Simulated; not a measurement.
# CrCl3: the cost of one run

Computed with an electronic-structure code (DFT PBE, scalar-relativistic, plane waves, PAW, unless a step's input says otherwise).

The runs add the D3(BJ) dispersion term to the functional named.

### Step 1. The structure to begin with

It takes space group C2/m (No. 12, monoclinic). The conventional cell has a = 5.920 Å, b = 10.246 Å, c = 6.104 Å, α = 90.00°, β = 108.26°, γ = 90.00°. Cr (site symmetry 2) has 6 Cl at 2.34 Å as nearest neighbours. Around Cl (site symmetry m) lie 2 Cr at 2.34 Å. Cl (site symmetry 1) has 2 Cr at 2.34 Å as nearest neighbours.

As a file:

```xyz
8
Lattice="2.9602 -5.1229 0.0051 2.9602 5.1229 0.0051 -1.9220 0.0000 5.7931" Properties=species:S:1:pos:R:3 pbc="T T T"
Cr    2.9602   -3.4171    0.0051
Cr    2.9602    3.4171    0.0051
Cl    0.8664    0.0000    1.3523
Cl    3.1320    0.0000    4.4511
Cl    3.9982   -1.8016    1.3425
Cl    0.0003    1.8016    4.4609
Cl    0.0003   -1.8016    4.4609
Cl    3.9982    1.8016    1.3425
```

The moments start at Cr 2.84, -2.84 μB.

### Step 2. Bands and density of states at the final cell

Input file input.yaml:

```yaml
crystal:
  lattice:
    - [2.9602436192, -5.1229378943, 0.0051446823]
    - [2.9602436192, 5.1229378943, 0.0051446823]
    - [-1.9220105054, 0.0, 5.7931000186]
  atoms:
    - { symbol: Cr, position: [0.8335061444, 0.1664938556, 0.0], spin: 2.84 }
    - { symbol: Cr, position: [0.166493846, 0.833506154, 0.0], spin: -2.84 }
    - { symbol: Cl, position: [0.2219962247, 0.2219965373, 0.2330343647] }
    - { symbol: Cl, position: [0.7780034627, 0.7780037753, 0.7669656353] }
    - { symbol: Cl, position: [0.9259477997, 0.5742692342, 0.2304113686] }
    - { symbol: Cl, position: [0.0740519343, 0.4257301776, 0.7695886898] }
    - { symbol: Cl, position: [0.4257307658, 0.0740522003, 0.7695886314] }
    - { symbol: Cl, position: [0.5742698224, 0.9259480657, 0.2304113102] }
basis:
  ecutwfc: 420
  ecutrho_ratio: 4
kpoints:
  mp_grid: { grid: [6, 6, 4] }
  band_path:
    path:
      - [[0.0, 0.0, 0.0], [-0.5, 0.5, 0.0], [-0.5, 0.5, 0.5], [0.0, 0.0, 0.5], [0.0, 0.0, 0.0]]
      - [[-0.5, 0.0, 0.5], [0.0, 0.0, 0.0], [-0.5, 0.0, 0.0]]
    npoints: 14
hamiltonian:
  xc: pbe
  dispersion: d3bj
scf:
  occupations: { method: gaussian, width: 0.05 }
  lower_state_search: "off"
  n_extra_bands: 26
output:
  forces: true
  stress: true
  eigenvalues: true
  populations: true
  dos: { projected: true, de: 0.02, nscf_kmesh: { grid: [9, 9, 6] } }
  bader: true
magnetization:
  spin_polarized: true
checkpoint:
  read: start.run
  write: ck
  compress: false
  write_wavefunctions: false
  write_every: 100000
```

It reads its starting density from start.run, saved by an earlier run on this cell.

Run with:

```console
dft run input.yaml --threads 4 --pin off --max-ram 10240MiB --backend cpu --events-out ev --progress --plain --runs-dir out
```

Q: Estimate wall time and peak memory on 4 threads of Intel Xeon at 2.70GHz, shared host.

About 2.3 min, with a peak of 1.9 GiB.
